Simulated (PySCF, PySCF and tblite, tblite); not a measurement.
# C₆H₁₁FO: a path driven as rotation about a bond, and NMR exchange

How fast is rotation about a bond in C₆H₁₁FO (`CC(C)(C)[C@]1(F)CO1`), and when do the exchanging lines merge?

Computed with tblite 0.8.0 (tight binding) and PySCF 2.14.0 (DFT, with response routines of our own); each step states its level. Atoms count from 0 throughout.

## Step 1: The starting structure

19 atoms, charge 0, multiplicity 1; geometry from: force field or distance geometry start.

Bonds of the start (Å): C0–C1 1.55, C0–H10 1.09, C0–H8 1.10, C0–H9 1.08, C1–C2 1.54, C1–C3 1.54, C1–C4 1.52, C2–H11 1.10, C2–H12 1.10, C2–H13 1.10, C3–H14 1.10, C3–H15 1.08, C3–H16 1.10, C4–C6 1.51, C4–F5 1.40, C4–O7 1.44, C6–H17 1.08, C6–H18 1.08, C6–O7 1.44.

## Step 2: GFN2-xTB relaxation, start minimum

Job settings and geometry (Å):

```
{"job": {"xc": "GFN2-xTB", "basis": "xTB", "kind": "relax"}, "charge": 0, "multiplicity": 1}
C      0.374200    -1.482300     0.332200
C     -0.333800    -0.139000     0.005400
C     -1.574900    -0.032000     0.903300
C     -0.759100    -0.141400    -1.470600
C      0.544000     1.072700     0.265000
F     -0.085600     2.310200     0.124000
C      2.035000     1.096400     0.013400
O      1.489300     0.964400     1.339800
H     -0.309900    -2.327400     0.175300
H      1.235500    -1.645800    -0.300900
H      0.698700    -1.522400     1.373500
H     -2.144600     0.887600     0.685700
H     -1.319900    -0.002300     1.972200
H     -2.258800    -0.874800     0.740400
H     -1.291300     0.782800    -1.722700
H      0.109100    -0.222700    -2.112100
H     -1.422100    -0.988200    -1.678900
H      2.518200     0.227400    -0.419900
H      2.486300     2.046200    -0.232600
```

Run with:

```console
$ OMP_NUM_THREADS=1 python ens_run.py task.json out
```

The driver reads the study from task.json and runs its stages one after another.

What it wrote:

```text
step      E/eV     max force
  0    -741.17025    2.475
  1    -741.30548    1.034
  2    -741.34003    0.612
  3    -741.36871    0.262
  4    -741.37457    0.216
  5    -741.38028    0.190
  6    -741.38445    0.193
  7    -741.38858    0.165
  8    -741.39052    0.118
  9    -741.39157    0.071
 10    -741.39237    0.097
 11    -741.39323    0.085
 12    -741.39388    0.057
 13    -741.39431    0.044
 14    -741.39466    0.050
 15    -741.39503    0.054
 16    -741.39537    0.044
 17    -741.39567    0.043
 18    -741.39592    0.037
 19    -741.39614    0.034
 20    -741.39634    0.030
 21    -741.39655    0.034
 22    -741.39683    0.048
 23    -741.39717    0.052
 24    -741.39748    0.042
 25    -741.39767    0.026
 26    -741.39778    0.024
 27    -741.39790    0.030
 28    -741.39807    0.034
 29    -741.39826    0.033
 30    -741.39846    0.034
 31    -741.39867    0.039
 32    -741.39894    0.040
 33    -741.39927    0.047
 34    -741.39957    0.039
 35    -741.39978    0.031
 36    -741.39994    0.030
 37    -741.40007    0.024
 38    -741.40018    0.025
 39    -741.40026    0.023
 40    -741.40033    0.019
 41    -741.40041    0.020
 42    -741.40051    0.023
 43    -741.40061    0.027
 44    -741.40073    0.024
 45    -741.40086    0.024
 46    -741.40099    0.028
 47    -741.40112    0.020
 48    -741.40121    0.020
 49    -741.40128    0.018
 50    -741.40133    0.015
 51    -741.40139    0.016
 52    -741.40143    0.016
 53    -741.40147    0.013
 54    -741.40150    0.013
 55    -741.40154    0.014
 56    -741.40159    0.016
 57    -741.40165    0.026
 58    -741.40171    0.020
 59    -741.40175    0.016
 60    -741.40178    0.013
 61    -741.40183    0.013
 62    -741.40188    0.017
 63    -741.40194    0.017
 64    -741.40201    0.016
 65    -741.40208    0.018
 66    -741.40215    0.017
 67    -741.40222    0.020
 68    -741.40227    0.019
 69    -741.40232    0.015
 70    -741.40237    0.015
 71    -741.40242    0.015
 72    -741.40247    0.017
 73    -741.40249    0.013
 74    -741.40250    0.007
 75    -741.40251    0.006
 76    -741.40252    0.007
 77    -741.40252    0.008
 78    -741.40253    0.006
 79    -741.40253    0.006
 80    -741.40254    0.009
 81    -741.40255    0.008
 82    -741.40255    0.005
 83    -741.40256    0.004
 84    -741.40256    0.004
 85    -741.40256    0.004
 86    -741.40256    0.003
 87    -741.40257    0.002
```

Relaxing gained 0.232 eV and moved the atoms by 0.11 Å on average (rms).

## Step 3: Relaxed scan, rotation

Job settings and geometry (Å):

```
{"job": {"xc": "GFN2-xTB", "basis": "xTB", "coordinate": [["t", [0, 1, 4, 5], 0.1111111111111111], ["t", [0, 1, 4, 6], 0.1111111111111111], ["t", [0, 1, 4, 7], 0.1111111111111111], ["t", [2, 1, 4, 5], 0.1111111111111111], ["t", [2, 1, 4, 6], 0.1111111111111111], ["t", [2, 1, 4, 7], 0.1111111111111111], ["t", [3, 1, 4, 5], 0.1111111111111111], ["t", [3, 1, 4, 6], 0.1111111111111111], ["t", [3, 1, 4, 7], 0.1111111111111111]], "kind": "drive"}, "charge": 0, "multiplicity": 1}
C      0.384878    -1.471864     0.296008
C     -0.351490    -0.166883    -0.012683
C     -1.567867    -0.030343     0.910336
C     -0.787190    -0.134410    -1.480452
C      0.562187     1.022609     0.246253
F     -0.079370     2.211729     0.000291
C      2.013608     1.075439     0.073386
O      1.386152     1.070666     1.339252
H     -0.320654    -2.298356     0.275510
H      1.160619    -1.670315    -0.439993
H      0.837388    -1.426649     1.283901
H     -2.083622     0.908372     0.723747
H     -1.249861    -0.049316     1.950140
H     -2.261115    -0.849644     0.737975
H     -1.315050     0.790195    -1.700592
H      0.076459    -0.203923    -2.138845
H     -1.450520    -0.970480    -1.685940
H      2.572317     0.183633    -0.175019
H      2.463326     2.018790    -0.210734
```

What it wrote:

```text
point  coordinate     E/eV
  0    -37.700     -741.38460
  1    -52.600     -741.34004
  2    -67.700     -741.29579
  3    -83.000     -741.28135
  4    -98.300     -741.30612
  5   -113.300     -741.34975
  6   -128.200     -741.38546
  7   -143.000     -741.40042
```

The highest point is number 3, 2.4 kcal/mol above the first.

## Step 4: Nudged elastic band, leg 1

The job, as its differences from that of step 3:

```diff
@@ -1,2 +1,2 @@
-{"job": {"xc": "GFN2-xTB", "basis": "xTB", "coordinate": [["t", [0, 1, 4, 5], 0.1111111111111111], ["t", [0, 1, 4, 6], 0.1111111111111111], ["t", [0, 1, 4, 7], 0.1111111111111111], ["t", [2, 1, 4, 5], 0.1111111111111111], ["t", [2, 1, 4, 6], 0.1111111111111111], ["t", [2, 1, 4, 7], 0.1111111111111111], ["t", [3, 1, 4, 5], 0.1111111111111111], ["t", [3, 1, 4, 6], 0.1111111111111111], ["t", [3, 1, 4, 7], 0.1111111111111111]], "kind": "drive"}, "charge": 0, "multiplicity": 1}
+{"job": {"xc": "GFN2-xTB", "basis": "xTB", "kind": "neb"}, "charge": 0, "multiplicity": 1}
 C      0.384878    -1.471864     0.296008
```

What it wrote:

```text
image   E - E0 / eV
  0       0.0000
  1       0.0388
  2       0.1054
  3       0.1187
  4       0.0691
  5       0.0196
  6       0.0000
```

The highest point is number 3, 2.7 kcal/mol above the first.

## Step 5: Saddle search, leg 1

Job settings and geometry (Å):

```
{"job": {"xc": "GFN2-xTB", "basis": "xTB", "kind": "saddle"}, "charge": 0, "multiplicity": 1}
C      0.461504    -1.475363    -0.040311
C     -0.322723    -0.160706    -0.129313
C     -1.304598    -0.062841     1.042836
C     -1.100915    -0.127814    -1.448895
C      0.640375     1.032578    -0.076361
F      0.632928     1.783130    -1.225391
C      1.908996     1.098552     0.653348
O      0.755887     1.806660     1.049838
H     -0.221436    -2.310451    -0.172905
H      1.220876    -1.523120    -0.817094
H      0.943733    -1.584174     0.927990
H     -1.874992     0.860613     0.983738
H     -0.775086    -0.073287     1.992253
H     -1.993034    -0.903913     1.019916
H     -1.674537     0.791448    -1.530803
H     -0.428473    -0.187811    -2.302044
H     -1.786487    -0.970048    -1.486538
H      2.212633     0.295286     1.311874
H      2.705351     1.711260     0.247863
```

What it wrote:

```text
step      E/eV     max force
  0    -741.28385   0.0373
  1    -741.28193   0.1148
  2    -741.28358   0.0370
  3    -741.28229   0.0573
  4    -741.28174   0.0792
  5    -741.28191   0.0169
  6    -741.28190   0.0024
lowest wavenumbers (cm-1): -58.8 185.9 237.7 246.0 263.8 285.2
```

Point group C1; 1 imaginary mode, 59i cm⁻¹, carried by F5, O7, C6, C3. Steps downhill from it reached both ends.

## Step 6: Shieldings, start: PBE0/pcSseg-1

Job settings and geometry (Å):

```
{"job": {"kind": "nmr", "xc": "PBE0", "basis": "pcSseg-1", "pop": false}, "charge": 0, "multiplicity": 1}
C      0.384878    -1.471864     0.296008
C     -0.351490    -0.166883    -0.012683
C     -1.567867    -0.030343     0.910336
C     -0.787190    -0.134410    -1.480452
C      0.562187     1.022609     0.246253
F     -0.079370     2.211729     0.000291
C      2.013608     1.075439     0.073386
O      1.386152     1.070666     1.339252
H     -0.320654    -2.298356     0.275510
H      1.160619    -1.670315    -0.439993
H      0.837388    -1.426649     1.283901
H     -2.083622     0.908372     0.723747
H     -1.249861    -0.049316     1.950140
H     -2.261115    -0.849644     0.737975
H     -1.315050     0.790195    -1.700592
H      0.076459    -0.203923    -2.138845
H     -1.450520    -0.970480    -1.685940
H      2.572317     0.183633    -0.175019
H      2.463326     2.018790    -0.210734
```

What it wrote:

```text
coarse grid: 15512 points
cycle   1  E = -409.6164610131  dE =  1.095e+00  |g| = 7.634e-01  |ddm| = 3.711e+00
cycle   2  E = -409.5129671886  dE =  1.035e-01  |g| = 1.106e+00  |ddm| = 1.214e+00
cycle   3  E = -409.7256502293  dE = -2.127e-01  |g| = 1.205e-01  |ddm| = 7.557e-01
cycle   4  E = -409.7282880238  dE = -2.638e-03  |g| = 4.420e-02  |ddm| = 1.156e-01
cycle   5  E = -409.7286423055  dE = -3.543e-04  |g| = 1.220e-02  |ddm| = 3.826e-02
cycle   6  E = -409.7286664904  dE = -2.418e-05  |g| = 3.768e-03  |ddm| = 1.203e-02
cycle   7  E = -409.7286690097  dE = -2.519e-06  |g| = 7.032e-04  |ddm| = 3.271e-03
final grid: 149152 points
cycle   8  E = -409.7954807359  dE = -6.796e-05  |g| = 1.273e-02  |ddm| = 4.318e-02
cycle   9  E = -409.7954469494  dE =  3.379e-05  |g| = 1.858e-02  |ddm| = 2.288e-02
cycle  10  E = -409.7955144577  dE = -6.751e-05  |g| = 1.993e-03  |ddm| = 1.377e-02
cycle  11  E = -409.7955152370  dE = -7.793e-07  |g| = 3.307e-04  |ddm| = 1.601e-03
cycle  12  E = -409.7955152527  dE = -1.572e-08  |g| = 1.755e-04  |ddm| = 4.329e-04
cycle  13  E = -409.7955152574  dE = -4.632e-09  |g| = 3.414e-05  |ddm| = 1.370e-04
cycle  14  E = -409.7955152576  dE = -1.966e-10  |g| = 8.979e-06  |ddm| = 3.552e-05
converged SCF energy = -409.7955152576

GIAO shielding tensors (ppm)
atom      isotropic    diamagn.    paramagn.     s11        s22        s33       span
  0 C      161.450     248.745     -87.295    144.871    148.743    190.736     45.865
  1 C      150.393     244.489     -94.096    138.379    150.966    161.833     23.454
  2 C      162.043     247.219     -85.177    147.512    151.120    187.496     39.985
  3 C      158.632     247.304     -88.673    140.770    148.530    186.594     45.824
  4 C       87.260     245.065    -157.806     39.286     71.038    151.456    112.169
  5 F      345.462     477.083    -131.620    269.849    342.417    424.121    154.272
  6 C      140.046     255.871    -115.826     98.606    146.092    175.440     76.834
  7 O      276.483     398.713    -122.230    127.338    308.380    393.730    266.392
  8 H       30.991      31.348      -0.357     26.858     28.724     37.391     10.533
  9 H       31.060      31.938      -0.878     26.978     28.845     37.359     10.381
 10 H       30.652      31.557      -0.906     25.873     29.645     36.438     10.565
 11 H       30.018      30.606      -0.587     25.441     28.525     36.088     10.647
 12 H       30.371      30.754      -0.383     25.947     28.480     36.687     10.739
 13 H       30.953      30.979      -0.027     27.009     28.557     37.293     10.284
 14 H       29.984      30.793      -0.809     25.643     28.363     35.944     10.301
 15 H       30.613      31.106      -0.493     26.524     28.363     36.953     10.429
 16 H       30.703      31.039      -0.336     26.878     28.239     36.990     10.112
 17 H       29.269      32.009      -2.741     23.623     29.030     35.154     11.531
 18 H       28.898      29.648      -0.749     23.623     26.432     36.640     13.017
```

It took 27 s on 1 thread of Intel Xeon Platinum 8559C, shared host; peak memory 0.87 GiB.

In short: HOMO -8.32 eV, LUMO 1.38 eV; dipole 2.27 D.

## Step 7: Shieldings, saddle of leg 1: PBE0/pcSseg-1

Job settings and geometry (Å):

```
{"job": {"kind": "nmr", "xc": "PBE0", "basis": "pcSseg-1", "pop": false}, "charge": 0, "multiplicity": 1}
C      0.459707    -1.466932    -0.012662
C     -0.328814    -0.156116    -0.119665
C     -1.330089    -0.056538     1.035747
C     -1.081803    -0.134899    -1.453661
C      0.624561     1.043607    -0.051200
F      0.540719     1.864709    -1.147823
C      1.933710     1.080038     0.605477
O      0.799814     1.746372     1.113721
H     -0.211285    -2.305840    -0.180282
H      1.250666    -1.504467    -0.758473
H      0.900498    -1.582765     0.974280
H     -1.908553     0.860382     0.956674
H     -0.812917    -0.048100     1.991994
H     -2.009059    -0.904924     1.010190
H     -1.647548     0.786579    -1.563384
H     -0.389539    -0.213195    -2.288629
H     -1.772521    -0.973135    -1.493286
H      2.283367     0.239413     1.188920
H      2.699084     1.725815     0.192061
```

What it wrote:

```text
coarse grid: 15512 points
cycle   1  E = -409.6052744681  dE =  1.093e+00  |g| = 7.724e-01  |ddm| = 3.712e+00
cycle   2  E = -409.4957452632  dE =  1.095e-01  |g| = 1.127e+00  |ddm| = 1.242e+00
cycle   3  E = -409.7173984204  dE = -2.217e-01  |g| = 1.210e-01  |ddm| = 7.700e-01
cycle   4  E = -409.7200700953  dE = -2.672e-03  |g| = 4.464e-02  |ddm| = 1.180e-01
cycle   5  E = -409.7204294459  dE = -3.594e-04  |g| = 1.248e-02  |ddm| = 3.944e-02
cycle   6  E = -409.7204548473  dE = -2.540e-05  |g| = 3.772e-03  |ddm| = 1.218e-02
cycle   7  E = -409.7204573785  dE = -2.531e-06  |g| = 7.155e-04  |ddm| = 3.366e-03
final grid: 149152 points
cycle   8  E = -409.7881996511  dE = -6.535e-05  |g| = 1.269e-02  |ddm| = 4.876e-02
cycle   9  E = -409.7881658572  dE =  3.379e-05  |g| = 1.852e-02  |ddm| = 2.332e-02
cycle  10  E = -409.7882331718  dE = -6.731e-05  |g| = 2.016e-03  |ddm| = 1.386e-02
cycle  11  E = -409.7882339686  dE = -7.969e-07  |g| = 3.243e-04  |ddm| = 1.595e-03
cycle  12  E = -409.7882339841  dE = -1.545e-08  |g| = 1.685e-04  |ddm| = 4.530e-04
cycle  13  E = -409.7882339884  dE = -4.297e-09  |g| = 3.304e-05  |ddm| = 1.261e-04
cycle  14  E = -409.7882339886  dE = -1.829e-10  |g| = 8.950e-06  |ddm| = 3.386e-05
converged SCF energy = -409.7882339886

GIAO shielding tensors (ppm)
atom      isotropic    diamagn.    paramagn.     s11        s22        s33       span
  0 C      155.212     247.887     -92.675    136.970    145.887    182.780     45.810
  1 C      151.612     245.698     -94.086    137.816    150.967    166.053     28.237
  2 C      158.689     247.056     -88.367    144.341    148.052    183.672     39.331
  3 C      158.627     246.452     -87.825    144.103    149.878    181.898     37.795
  4 C       87.234     242.935    -155.701     39.823     69.856    152.023    112.200
  5 F      329.422     475.663    -146.241    230.696    325.508    432.063    201.367
  6 C      137.142     255.818    -118.676     98.166    138.649    174.612     76.446
  7 O      264.639     398.713    -134.073     90.381    314.147    389.390    299.009
  8 H       30.804      31.293      -0.488     26.752     28.536     37.125     10.373
  9 H       30.446      31.405      -0.959     26.848     28.032     36.458      9.610
 10 H       30.895      31.780      -0.885     26.881     28.994     36.810      9.929
 11 H       30.356      30.994      -0.638     26.739     27.726     36.602      9.863
 12 H       30.644      31.092      -0.447     26.073     29.433     36.427     10.354
 13 H       30.982      31.115      -0.133     26.973     28.662     37.310     10.337
 14 H       30.094      30.740      -0.647     25.944     28.085     36.252     10.307
 15 H       30.200      30.686      -0.487     26.478     27.771     36.350      9.872
 16 H       30.879      30.994      -0.115     27.097     28.578     36.961      9.865
 17 H       29.297      31.915      -2.618     24.175     28.730     34.986     10.811
 18 H       28.911      29.693      -0.782     23.682     26.425     36.627     12.945
```

Wall time 28 s (1 thread of Intel Xeon Platinum 8559C, shared host); peak memory 0.88 GiB.

This run: HOMO -8.32 eV, LUMO 1.36 eV; dipole 2.29 D.

## Step 8: Barriers, rates and exchange

Job settings and geometry (Å):

```
{"job": {"smiles": "CC(C)(C)C1(F)CO1", "charge": 0, "mult": 1, "motion": "rotation", "what": "crowded single bond", "atoms": [1, 4], "drives": [{"terms": [["t", [0, 1, 4, 5], 0.1111111111111111], ["t", [0, 1, 4, 6], 0.1111111111111111], ["t", [0, 1, 4, 7], 0.1111111111111111], ["t", [2, 1, 4, 5], 0.1111111111111111], ["t", [2, 1, 4, 6], 0.1111111111111111], ["t", [2, 1, 4, 7], 0.1111111111111111], ["t", [3, 1, 4, 5], 0.1111111111111111], ["t", [3, 1, 4, 6], 0.1111111111111111], ["t", [3, 1, 4, 7], 0.1111111111111111]], "by": -120, "n": 8}], "study": "path", "level": {"kind": "nmr", "xc": "PBE0", "basis": "pcSseg-1"}, "fields": [80, 250, 800], "first": 2, "seed": 291, "kind": "path"}, "charge": 0, "multiplicity": 1}
C      0.384878    -1.471864     0.296008
C     -0.351490    -0.166883    -0.012683
C     -1.567867    -0.030343     0.910336
C     -0.787190    -0.134410    -1.480452
C      0.562187     1.022609     0.246253
F     -0.079370     2.211729     0.000291
C      2.013608     1.075439     0.073386
O      1.386152     1.070666     1.339252
H     -0.320654    -2.298356     0.275510
H      1.160619    -1.670315    -0.439993
H      0.837388    -1.426649     1.283901
H     -2.083622     0.908372     0.723747
H     -1.249861    -0.049316     1.950140
H     -2.261115    -0.849644     0.737975
H     -1.315050     0.790195    -1.700592
H      0.076459    -0.203923    -2.138845
H     -1.450520    -0.970480    -1.685940
H      2.572317     0.183633    -0.175019
H      2.463326     2.018790    -0.210734
```

What it wrote:

```text
stationary points (kcal/mol above the start)
  n  kind          group   xTB      DFT    lowest mode
  0  minimum      C1       0.00     0.00      58.1
  1  saddle       C1       2.78     4.61     -58.8
  2  minimum      C1       0.00     0.00      57.8

GFN2-xTB energies: T/K, barrier G, reaction G (kcal/mol), k forward, k back (1/s)
 150.00     3.08    -0.00      2e+08      2e+08
 200.00     3.22    -0.00   2.52e+09   2.51e+09
 250.00     3.38    -0.00   1.17e+10   1.17e+10
 298.15     3.54    -0.00   3.18e+10   3.18e+10
 350.00     3.72    -0.00   6.96e+10   6.95e+10
 400.00     3.90    -0.00   1.23e+11   1.23e+11
 500.00     4.29    -0.00   2.77e+11   2.77e+11

PBE0/pcSseg-1 + D3(BJ) energies: T/K, barrier G, reaction G (kcal/mol), k forward, k back (1/s)
 150.00     4.91    -0.00   4.39e+05   4.38e+05
 200.00     5.05    -0.00   2.55e+07   2.54e+07
 250.00     5.20    -0.00   2.96e+08   2.96e+08
 298.15     5.36    -0.00   1.46e+09   1.46e+09
 350.00     5.54    -0.00   5.04e+09   5.03e+09
 400.00     5.73    -0.00   1.24e+10   1.24e+10
 500.00     6.12    -0.00   4.42e+10   4.41e+10
```

Barriers by level (kcal/mol; entropies in cal/(mol K)). Zero-point and thermal terms come from xTB in every row. ΔG‡ leaves symmetry out; the rate counts equivalent paths (a factor of 2); effective ΔG‡, where given, is the barrier that would give that rate by Eyring's equation alone:

```
                 level   ΔE‡  with zero-point   ΔH‡   ΔS‡  ΔG‡ (298 K)  ΔE of reaction  k at 298 K (1/s)  effective ΔG‡
              GFN2-xTB  2.78             2.85  2.23  -4.4         3.54            0.00           3.2e+10           3.12
PBE0/pcSseg-1 + D3(BJ)  4.61             4.68  4.06  -4.4         5.36            0.00           1.5e+09           4.95
```

Sites that the driver pairs across this motion, and where their lines would merge (no couplings; faster rotations or exchange between molecules can average them sooner):

```
 nucleus                                          sites: shielding (ppm)  proton frequency (MHz)  spread (Hz)  coalescence (K)  lines at 298 K
$^{13}$C                                 C0: 161.4; C2: 162.0; C3: 158.6                      80           69              100               1
$^{13}$C                                 C0: 161.4; C2: 162.0; C3: 158.6                     250          214              104               1
$^{13}$C                                 C0: 161.4; C2: 162.0; C3: 158.6                     800          686              110               1
 $^{1}$H  H8, H9, H10: 30.90; H11, H12, H13: 30.45; H14, H15, H16: 30.43                      80           37               98               1
 $^{1}$H  H8, H9, H10: 30.90; H11, H12, H13: 30.45; H14, H15, H16: 30.43                     250          117              102               1
 $^{1}$H  H8, H9, H10: 30.90; H11, H12, H13: 30.45; H14, H15, H16: 30.43                     800          374              108               1
```

(Continued in part 2 of 2.)
